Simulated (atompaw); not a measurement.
# Pseudopotential generation for antimony: PAW (atompaw), PBE

Task: generate the file, and judge it by its logarithmic derivatives, its ghosts and its cutoff.

Method: atompaw 4.2.0.5, PBE, scalar-relativistic.

## (1) Settings

The settings as typed:

| Property | Result |
| --- | --- |
| element | antimony (Sb, Z = 51) |
| type | PAW |
| frozen core | [Kr] 4d10 |
| valence charge | 5 |
| reference configuration | 5s2 5p3 |
| partial waves | 5s (bound): rc 2.10 bohr; 5s channel at -0.4 Ry: rc 2.10 bohr; 5p (bound): rc 2.10 bohr; 5p channel at 0.6 Ry: rc 1.90 bohr; 5d channel at 0.35 Ry: rc 2.10 bohr |
| local potential | troulliermartins scheme with l = 3 at 1 Ry, radius 1.55 bohr |
| core correction | smooth core density matched at 1.45 bohr |
| augmentation charge | sinc compensation charge, radius 1.60 bohr; PAW radius 2.10 bohr; waves and projectors: custom rrkj gramschmidtortho |

An earlier all-electron run gives the scale for the radii.

All-electron outer shells of the reference configuration (PBE, scalar-relativistic, ld1.x):

```tsv
shell	level (eV)	outermost node (bohr)	outermost maximum (bohr)
4p	-101.79	0.39	0.76
4d	-33.51	0.38	0.84
5s	-12.83	0.95	1.90
5p	-4.83	1.04	2.35
```

## (2) Generating the potential

File Sb.input:

```
Sb 51
GGA-PBE scalarrelativistic loggrid 1500 logderivrange -3 5 201
5 5 4 0 0 0
5 1 3
0 0 0
c
c
c
c
v
c
c
c
v
c
c
2
2.10 1.60 1.55 1.45
y
-0.4
n
y
0.6
n
y
0.35
n
custom rrkj gramschmidtortho sinc
3 1 troulliermartins
2.10
2.10
2.10
1.90
2.10
PWSCFOUT
UPFDX 0.0125d0 UPFXMIN -7.d0 UPFZMESH 51.d0
END
```

The run is started by

```sh
atompaw < Sb.input > Sb.log
```

The output, the file Sb (summary file):

```text
 Completed calculations for Sb (AE)

 Exchange-correlation type: GGA, Perdew-Burke-Ernzerhof

 Radial integration grid is logarithmic 
 r0 =   1.7079462E-04 h =   8.7105254E-03   n =      1500 rmax =   8.0000000E+01

 Scalar relativistic calculation

 AEatom converged in  32 iterations
   nz     =  51.00
   delta  =       5.686923843717E-17

 All Electron Orbital energies:         
  n  l      occupancy      energy
  1  0      2.0000000E+00 -2.2274354E+03
  2  0      2.0000000E+00 -3.3894963E+02
  3  0      2.0000000E+00 -6.6452300E+01
  4  0      2.0000000E+00 -1.0939119E+01
  5  0      2.0000000E+00 -9.4305315E-01
  2  1      6.0000000E+00 -3.0428394E+02
  3  1      6.0000000E+00 -5.5153219E+01
  4  1      6.0000000E+00 -7.4812156E+00
  5  1      3.0000000E+00 -3.5485471E-01
  3  2      1.0000000E+01 -3.7915629E+01
  4  2      1.0000000E+01 -2.4627677E+00

 Total energy
   Total                    :   -12962.90175608616482

 ---
 Completed calculations for Sb (SC)

 Exchange-correlation type: GGA, Perdew-Burke-Ernzerhof

 Radial integration grid is logarithmic 
 r0 =   1.7079462E-04 h =   8.7105254E-03   n =      1500 rmax =   8.0000000E+01

 Scalar relativistic calculation

 SCatom converged in   3 iterations
   nz     =  51.00
   delta  =       4.024383162045E-17

 Valence Electron Orbital energies:         
  n  l      occupancy      energy
   5  0      2.0000000E+00 -9.4305315E-01
   5  1      3.0000000E+00 -3.5485471E-01

 Total energy
   Total                    :   -12962.90175608808204
   Valence                  :     -347.35369683632274

 PAW parameters: 
       lmax =            2
         rc =    2.1162781937085207     
        irc =         1083
   rc_shape =    1.6014287833354279     
    rc_vloc =    1.5601185632443892     
    rc_core =    1.4550928549918656     
   Vloc: Norm-conserving Troullier-Martins with l= 3;e=   1.0000E+00
   Projector type: RRKJ pseudization + Gram-Schmidt ortho.
   Sinc^2 compensation charge shape zeroed at   1.6014E+00

 Number of basis functions     5
 No.   n  nodes  l      Energy         Cp coeff         Occ
  1    5    4    0   -0.9430532E+00  0.1000000E+01  0.2000000E+01
  2  999    5    0   -0.4000000E+00  0.5191560E-03  0.0000000E+00
  3    5    3    1   -0.3548547E+00  0.1000000E+01  0.3000000E+01
  4  999    4    1    0.6000000E+00  0.4288355E-02  0.0000000E+00
  5  999    2    2    0.3500000E+00  0.1000000E+01  0.0000000E+00

 Eigenvalues of overlap operator (in the basis of projectors):
    1        8.23098021E-02
    2        1.90134868E-01
    3        8.68358692E-01
    4        4.29637740E+01
    5        5.29339672E+02

 Orbital leakage outside PAW augmentation regions
   orb  is_core?  %out_of_sphere
   1 0    T           0.00
   2 0    T           0.00
   3 0    T           0.00
   4 0    T           0.03
   5 0    F          50.67
   2 1    T           0.00
   3 1    T           0.00
   4 1    T           0.15
   5 1    F          74.97
   3 2    T           0.00
   4 2    T           2.11

 Summary of PAW energies
   Total valence energy     :   -347.35370764468894
   Smooth energy            :     17.60224594183820
   One center               :   -364.95595358652713
   Smooth kinetic           :      3.29125130029113
   Vloc energy              :     -3.13712084853152
   Smooth exch-corr         :    -21.32011859426840
   One-center xc            :   -318.88286032038297
```


Partial waves on a coarse radial grid (AE all-electron, PS pseudo):

```csv
r (bohr),5s AE,5s PS
0.081,-0.1650,0.0520
0.162,0.0838,0.1037
0.242,0.2457,0.1545
0.323,0.1428,0.2052
0.404,-0.0685,0.2551
0.485,-0.2538,0.3039
0.565,-0.3567,0.3509
0.646,-0.3744,0.3970
0.727,-0.3217,0.4414
0.808,-0.2222,0.4839
0.888,-0.0987,0.5237
0.969,0.0355,0.5617
1.050,0.1674,0.5972
1.131,0.2901,0.6299
1.212,0.3992,0.6596
1.292,0.4919,0.6858
1.373,0.5702,0.7091
1.454,0.6334,0.7288
1.535,0.6825,0.7450
1.615,0.7185,0.7572
1.696,0.7437,0.7657
1.777,0.7592,0.7703
1.858,0.7662,0.7709
1.938,0.7661,0.7676
2.019,0.7599,0.7601
2.100,0.7487,0.7487
```

## (3) Logarithmic derivatives

Taken from the files of the generation run. The phase is arctan(r·u′/u) with u = r·R, unwrapped, with energies in Ry. A pole is an energy at which the radial function vanishes at the test radius. The pseudo phase is shifted by a multiple of π to meet the all-electron one at the reference energy. Levels narrower than the energy grid can be missing from the poles. The last column is the largest difference on the grid between −1 and +1 Ry.

| channel | radius (bohr) | reference (Ry) | poles AE | poles PS | window around the reference with phases within 0.05 rad (Ry) | largest difference near zero (rad) |
| --- | --- | --- | --- | --- | --- | --- |
| s | 2.12 | -0.94 | 2.16 | 2.14 | the whole range | 0.000 |
| p | 2.12 | -0.35 | 3.92 | 3.86 | the whole range | 0.000 |
| d | 2.12 | 0.35 | -2.25 | -2.80, 4.02 | -1.5 to 1.2 | 0.021 |

Phases (rad) along the scan:

```csv
E (Ry),d AE,d PS,p AE,p PS
-3.00,1.097,1.044,1.240,1.239
-2.52,-1.032,-1.739,1.197,1.196
-2.04,-1.672,-1.792,1.137,1.136
-1.56,-1.768,-1.823,1.046,1.045
-1.08,-1.823,-1.852,0.894,0.894
-0.60,-1.873,-1.887,0.609,0.609
-0.12,-1.931,-1.935,0.061,0.061
0.36,-2.006,-2.006,-0.609,-0.609
0.84,-2.116,-2.127,-1.022,-1.022
1.32,-2.300,-2.382,-1.233,-1.233
1.80,-2.642,-3.046,-1.353,-1.353
2.28,-3.232,-3.978,-1.430,-1.430
2.76,-3.828,-4.397,-1.484,-1.485
3.24,-4.175,-4.573,-1.525,-1.527
3.72,-4.361,-4.670,-1.558,-1.562
4.20,-4.471,-4.734,-1.587,-1.592
4.68,-4.544,-4.783,-1.613,-1.621
```

## (4) Plane-wave convergence, by spherical Bessel functions

This step uses the generator's waves and projectors in a separate script. Basis: spherical Bessel functions vanishing at 20 bohr, q² up to the cutoff; potential fixed at the reference.

All-electron valence levels (Ry): 5s -0.9431, 5p -0.3549. The lowest levels of each channel (Ry) by cutoff; the last column sums, over occupied levels, occupation times the distance from the level at 400 Ry. A positive value at high cutoff is not a bound level.

```csv
cutoff (Ry),s #1,s #2,p #1,p #2,d #1,f #1,Σ f·Δε (mRy)
6,-0.9416,-0.0360,-0.3533,0.0237,0.0516,0.1091,7.9
8,-0.9426,-0.0360,-0.3539,0.0235,0.0514,0.1091,4.1
10,-3.6402,-0.9419,-0.3545,0.0234,0.0512,0.1091,3.7
12,-14.2086,-0.9426,-0.3548,0.0233,0.0511,0.1091,1.4
15,-31.0770,-0.9429,-0.3549,0.0233,0.0511,0.1091,0.6
18,-65.1991,-0.9431,-0.3549,0.0233,0.0510,0.1091,0.3
21,-87.5098,-0.9431,-0.3549,0.0232,0.0510,0.1091,0.2
400,-121.4960,-0.9431,-44.0890,-0.3549,-2.8657,0.1091,0.0
```

The sum stays within 10 mRy from 6 Ry or less and within 1 mRy from 15 Ry. The sum leaves out empty levels, which can need more. Ghost test: ghost states, bound below the all-electron valence or empty levels of the same l: s at -1653.0 eV, p at -599.9 eV, d at -39.0 eV.

## (5) Summary of results

| quantity | value |
| --- | --- |
| cutoffs for 10 and 1 mRy, occupied levels | 6 Ry or less and 15 Ry |
| bound ghosts | s at -1653.04 eV, p at -599.86 eV, d at -38.99 eV |
| largest phase difference near zero energy, channels read | 0.021 rad |
| lowest eigenvalue of the overlap (Bessel basis) | 0.037 (s) |
| share of valence orbitals outside the PAW sphere | 5s 51 %, 5p 75 % |
| UPF file | written |

What this shows: A bound ghost (s, p, d) makes it unfit for use: electrons can fall into a state that the atom doesn't have. It counts as soft on the atom, with 6 Ry or less needed at the looser tolerance. Near zero energy the phases of the channels with partial waves agree within 0.021 rad. All of this concerns the isolated atom, not yet a solid.

Time and hardware: a run of the atompaw calculation behind this took 5.1 s of wall time on one thread of Intel Xeon Platinum 8488C. The machine was shared, so the time is rough.
